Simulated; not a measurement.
# C6H5NO2: the cost of one run

Program: an electronic-structure code. Level of theory: the levels named in each step. These are calculated values, not measurements.

## Step 1: The structure to begin with

Bond lengths: O1–N2 1.212 Å, N2–O3 1.213 Å, N2–C4 1.443 Å, C4–C5 1.389 Å, C5–C6 1.382 Å, C6–C7 1.387 Å, C7–C8 1.387 Å, C4–C9 1.389 Å, C8–C9 1.382 Å, C5–H10 1.079 Å, C6–H11 1.079 Å, C7–H12 1.079 Å, C8–H13 1.079 Å, C9–H14 1.079 Å. Angles (14 of 21 angles, heavy atoms first): O1–N2–O3 124.7°, O1–N2–C4 117.7°, O3–N2–C4 117.7°, N2–C4–C5 119.3°, N2–C4–C9 119.3°, C5–C4–C9 121.3°, C4–C5–C6 119.1°, C5–C6–C7 120.0°, C6–C7–C8 120.5°, C7–C8–C9 120.0°, C4–C9–C8 119.1°, C4–C5–H10 119.3°, C6–C5–H10 121.7°, C5–C6–H11 119.8°.

Structure file:

```xyz
14

O     2.1164   -1.1549   -0.4232
N     1.6231   -0.0700   -0.2007
O     2.2458    0.9670   -0.1164
C     0.1924   -0.0081   -0.0255
C    -0.5554   -1.1758   -0.1125
C    -1.9254   -1.1098    0.0559
C    -2.5347    0.1088    0.3159
C    -1.7800    1.2695    0.4024
C    -0.4097    1.2174    0.2319
H    -0.0532   -2.1102   -0.3104
H    -2.5182   -2.0087   -0.0139
H    -3.6045    0.1547    0.4511
H    -2.2597    2.2146    0.6048
H     0.2029    2.1037    0.2919
```

## Step 2: A rough first relaxation, PBE-D4/def2-SVP

This run stands in another session on the same molecule. It ended at:

```xyz
14

O     2.1567   -1.1754   -0.4320
N     1.6623   -0.0715   -0.2064
O     2.2884    0.9840   -0.1194
C     0.1886   -0.0081   -0.0233
C    -0.5550   -1.1918   -0.1158
C    -1.9437   -1.1239    0.0580
C    -2.5637    0.1102    0.3186
C    -1.7967    1.2848    0.4066
C    -0.4071    1.2332    0.2352
H    -0.0315   -2.1350   -0.3207
H    -2.5469   -2.0415   -0.0100
H    -3.6548    0.1573    0.4535
H    -2.2852    2.2493    0.6110
H     0.2284    2.1265    0.2960
```

## Step 3: Relaxation, r2SCAN-D4/def2-TZVP

input.yaml

```yaml
crystal:
  periodic: [false, false, false]
  atoms:
    - { symbol: O, position_ang: [2.15670405, -1.17539725, -0.4319567] }
    - { symbol: "N", position_ang: [1.6622897, -0.07153384, -0.20638308] }
    - { symbol: O, position_ang: [2.28842693, 0.98403341, -0.11936052] }
    - { symbol: C, position_ang: [0.18856869, -0.00813901, -0.02331967] }
    - { symbol: C, position_ang: [-0.55502148, -1.19177831, -0.11575618] }
    - { symbol: C, position_ang: [-1.94365134, -1.12391753, 0.05799922] }
    - { symbol: C, position_ang: [-2.5636591, 0.1102487, 0.31860059] }
    - { symbol: C, position_ang: [-1.79673503, 1.28480217, 0.40657403] }
    - { symbol: C, position_ang: [-0.40711643, 1.23315777, 0.2351641] }
    - { symbol: H, position_ang: [-0.03149265, -2.13496289, -0.32073377] }
    - { symbol: H, position_ang: [-2.54691441, -2.04153651, -0.00995507] }
    - { symbol: H, position_ang: [-3.65483335, 0.15728525, 0.45347655] }
    - { symbol: H, position_ang: [-2.28520206, 2.24926503, 0.6109764] }
    - { symbol: H, position_ang: [0.22842649, 2.12651301, 0.29596409] }
basis:
  gaussian: { orbitals: def2-TZVP }
hamiltonian:
  xc: r2scan
  dispersion: d4
relax:
  f_tol: 0.004
  max_steps: 150
```

Launch:

```console
dft run input.yaml --threads 4 --pin off --max-ram 10240MiB --backend cpu --events-out ev --progress --plain --runs-dir out
```

What time and memory should one allow on 4 threads of Intel Xeon at 2.50GHz (Skylake/Cascade Lake), shared host?

About 86 s, with a peak of 0.56 GiB.
